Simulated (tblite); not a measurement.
**C3H5BF− (SMILES CC#C[BH2-]F) at GFN1-xTB**

Aim: the energy change on altering one bond length of C3H5BF− at GFN1-xTB, from 2 runs. The job is set up through a Python script.

Program for the calculation: tblite 0.8.0.

6 further runs of the same task are left out: 6 set aside as unsound or not needed.

### Step 1. The molecule

C3H5BF− has 10 atoms, charge -1, and is taken as a singlet. SMILES: `CC#C[BH2-]F`. The coordinates come from a GFN2-xTB relaxation.

Bond lengths: C1–C2 1.463 Å, C2–C3 1.205 Å, C3–B4 1.582 Å, B4–F5 1.453 Å, C1–H6 1.095 Å, C1–H7 1.095 Å, C1–H8 1.095 Å, B4–H9 1.226 Å, B4–H10 1.225 Å. Some angles: C1–C2–C3 179.4°, C2–C3–B4 179.7°, C3–B4–F5 109.6°, C2–C1–H6 110.8°, C2–C1–H7 110.6°, C2–C1–H8 110.8°, C3–B4–H9 110.0°, C3–B4–H10 110.0°, F5–B4–H9 107.9°, F5–B4–H10 108.0°.

### Step 2. Energy and gradient at GFN1-xTB

run.py reads:

```python
"""GFN1-xTB energy and gradient"""
import json
import numpy as np
from tblite.interface import Calculator
from tblite.interface import symbols_to_numbers

geometry = """
C     -1.396140    -1.593690     0.208870
C     -0.446210    -0.491170     0.062380
C      0.327970     0.424490    -0.053440
B      1.349310     1.622660    -0.209680
F      2.707700     1.107040    -0.218480
H     -1.945070    -1.512170     1.153270
H     -0.874560    -2.556400     0.199620
H     -2.123900    -1.592290    -0.609960
H      1.242860     2.390490     0.740240
H      1.158040     2.201040    -1.272820
"""
lines = [l.split() for l in geometry.strip().splitlines()]
symbols = [l[0] for l in lines]
numbers = np.array(symbols_to_numbers(symbols))
positions = np.array([l[1:4] for l in lines], float) / 0.529177210903

tb = Calculator("GFN1-xTB", numbers, positions, charge=-1, uhf=0)
result = tb.singlepoint()

print(f"total energy: {result.get('energy') * 627.5095:.8f} kcal/mol")
eps = np.atleast_2d(result.get("orbital-energies")) * 27.211386
occ = np.atleast_2d(result.get("orbital-occupations"))
filled = occ.sum(axis=0) if eps.shape[0] == 1 else occ[0]
homo = np.nonzero(filled > 0.5)[0].max()
print(f"HOMO {eps[0, homo]:.4f} eV")
if homo + 1 < eps.shape[1]:
    print(f"LUMO {eps[0, homo + 1]:.4f} eV, gap {eps[0, homo + 1] - eps[0, homo]:.4f} eV")
mu = result.get("dipole") * 2.541746
print(f"dipole: {np.linalg.norm(mu):.4f} D, components " + " ".join(f"{c:.4f}" for c in mu))
q = result.get("charges")
g = result.get("gradient")
print("atom     charge      dE/dx        dE/dy        dE/dz   (Eh/bohr)")
for i, s in enumerate(symbols):
    print(f"{s:<2}{i + 1:<3} {q[i]:9.4f} {g[i, 0]:12.7f} {g[i, 1]:12.7f} {g[i, 2]:12.7f}")
print(f"gradient norm {np.linalg.norm(g):.6f} Eh/bohr")
out = {k: np.asarray(result.get(k)).tolist() for k in ("energy", "gradient", "charges", "dipole", "orbital-energies", "orbital-occupations")}
out.update(symbols=symbols, positions=(positions * 0.529177210903).tolist())
json.dump(out, open("results.json", "w"))
```

Started as:

```
python run.py
```

Log:

```text
------------------------------------------------------------
  cycle        total energy    energy error   density error
------------------------------------------------------------
      1     -15.72766793089  -1.5936480E+01   6.4232328E-01
      2     -15.76969160929  -4.2023678E-02   3.9381847E-01
      3     -15.77030634363  -6.1473434E-04   9.7752031E-02
      4     -15.77545898900  -5.1526454E-03   1.8288796E-02
      5     -15.77586403383  -4.0504483E-04   2.8498227E-03
      6     -15.77586868617  -4.6523416E-06   1.0768274E-03
      7     -15.77586980565  -1.1194796E-06   1.4153002E-04
      8     -15.77586982086  -1.5214258E-08   1.1692326E-05
------------------------------------------------------------

 total:                                   0.003 sec
total energy: -9899.50818335 kcal/mol
HOMO -5.1878 eV
LUMO 0.1214 eV, gap 5.3092 eV
dipole: 9.0486 D, components -7.1328 -5.5073 0.8194
atom     charge      dE/dx        dE/dy        dE/dz   (Eh/bohr)
C 1     -0.0506    0.0023253    0.0022334   -0.0002041
C 2     -0.1663    0.0013109    0.0008604   -0.0002561
C 3     -0.1198   -0.0066117   -0.0042348    0.0007945
B 4      0.1822    0.0038101   -0.0034859   -0.0000608
F 5     -0.4642   -0.0041092    0.0028504   -0.0000971
H 6     -0.0035    0.0007716    0.0006774   -0.0004057
H 7      0.0005    0.0003585    0.0007238   -0.0000677
H 8     -0.0037    0.0007664    0.0006905    0.0001268
H 9     -0.1875    0.0006454   -0.0001447   -0.0003810
H 10    -0.1872    0.0007327   -0.0001705    0.0005511
gradient norm 0.011460 Eh/bohr
```

Run time: 0.12 s. Hardware: 1 thread of Arm Neoverse V2, shared host.

### Step 3. The distorted shape: the charge distribution at GFN1-xTB

molecule.sdf reads:

```

     RDKit          3D

 10  9  0  0  0  0  0  0  0  0999 V2000
   -1.3961   -1.5937    0.2089 C   0  0  0  0  0  0  0  0  0  0  0  0
   -0.4462   -0.4912    0.0624 C   0  0  0  0  0  0  0  0  0  0  0  0
    0.3280    0.4245   -0.0534 C   0  0  0  0  0  0  0  0  0  0  0  0
    1.3493    1.6227   -0.2097 B   0  0  0  0  0  0  0  0  0  0  0  0
    2.7077    1.1070   -0.2185 F   0  0  0  0  0  0  0  0  0  0  0  0
   -1.8903   -1.5203    1.0590 H   0  0  0  0  0  0  0  0  0  0  0  0
   -0.8746   -2.5564    0.1996 H   0  0  0  0  0  0  0  0  0  0  0  0
   -2.1239   -1.5923   -0.6100 H   0  0  0  0  0  0  0  0  0  0  0  0
    1.2429    2.3905    0.7402 H   0  0  0  0  0  0  0  0  0  0  0  0
    1.1580    2.2010   -1.2728 H   0  0  0  0  0  0  0  0  0  0  0  0
  2  1  1  0
  3  2  3  0
  4  3  1  0
  5  4  1  0
  6  1  1  0
  7  1  1  0
  8  1  1  0
  9  4  1  0
 10  4  1  0
M  CHG  1   4  -1
M  END
$$$$
```

job.py reads:

```python
"""GFN1-xTB solvation energies"""
import json
import numpy as np
from tblite.interface import Calculator
from rdkit import Chem

mol = Chem.MolFromMolFile("molecule.sdf", removeHs=False, sanitize=False)
symbols = [a.GetSymbol() for a in mol.GetAtoms()]
numbers = np.array([a.GetAtomicNum() for a in mol.GetAtoms()])
positions = mol.GetConformer().GetPositions() / 0.5291772

def energy(solvent=None):
    calc = Calculator("GFN1-xTB", numbers, positions, charge=-1, uhf=0)
    calc.set("verbosity", 0)
    if solvent:
        calc.add("alpb-solvation", solvent)
    return calc.singlepoint()

result = energy()
solvents = ["furane", "dmso", "ether", "dioxane", "acetonitrile", "benzene"]
runs = [energy(s) for s in solvents]
print(f"gas phase: E = {result.get('energy'):.8f} Eh, dipole {np.linalg.norm(result.get('dipole')) * 2.541746:.3f} D")
print("solvent          dG(solv)/eV   dipole/D")
for s, x in zip(solvents, runs):
    print(f"{s:<14} {(x.get('energy') - result.get('energy')) * 27.211386:12.4f} {np.linalg.norm(x.get('dipole')) * 2.541746:12.3f}")
out = {k: np.asarray(result.get(k)).tolist() for k in ("energy", "gradient", "charges", "dipole", "orbital-energies", "orbital-occupations")}
out.update(symbols=symbols, positions=(positions * 0.529177210903).tolist(), state_energies=[float(x.get("energy")) for x in runs], state_dipoles=[float(np.linalg.norm(x.get("dipole"))) for x in runs])
json.dump(out, open("results.json", "w"))
```

Started as:

```
python job.py
```

Log:

```text
gas phase: E = -15.76704055 Eh, dipole 9.132 D
solvent          dG(solv)/eV   dipole/D
furane              -1.9418        9.845
dmso                -2.3893       10.147
ether               -1.8339        9.783
dioxane             -1.7592        9.807
acetonitrile        -2.4116       10.149
benzene             -2.1307        9.889
```

Wall time 0.18 s (1 thread of Arm Neoverse V2, shared host).

Atomic charges (e):

| atom | Mulliken |
| --- | --- |
| C1 | -0.066 |
| C2 | -0.165 |
| C3 | -0.122 |
| B4 | +0.182 |
| F5 | -0.464 |
| H6 | +0.014 |
| H7 | +0.001 |
| H8 | -0.003 |
| H9 | -0.188 |
| H10 | -0.187 |

### Step 4. Outcome

At GFN1-xTB:

| quantity | value |
| --- | --- |
| first shape: total energy | -15.77587 Eh |
| first shape: HOMO energy | -5.19 eV |
| first shape: LUMO energy | 0.12 eV |
| first shape: HOMO–LUMO gap | 5.31 eV |
| first shape: largest force on an atom | 0.406 eV/Å |
| distorted shape: total energy | -15.76704 Eh |
| distorted shape: HOMO energy | -5.17 eV |
| distorted shape: LUMO energy | 0.07 eV |
| distorted shape: HOMO–LUMO gap | 5.24 eV |
| distorted shape: largest force on an atom | 4.919 eV/Å |
| energy change with the C1–H6 bond shortened from 1.095 to 0.986 Å | 0.240 eV |

With the C1–H6 bond shortened from 1.095 to 0.986 Å the energy rises by 0.24 eV (23.2 kJ/mol). The first shape isn't relaxed at this level, so the change isn't measured from a minimum. The largest force (first shape) is 0.41 eV/Å: the shape isn't a stationary point for this species at this level. Mulliken charges (first shape) run from -0.46 on F5 to +0.18 on B4. Mulliken charges (distorted shape) run from -0.46 on F5 to +0.18 on B4.
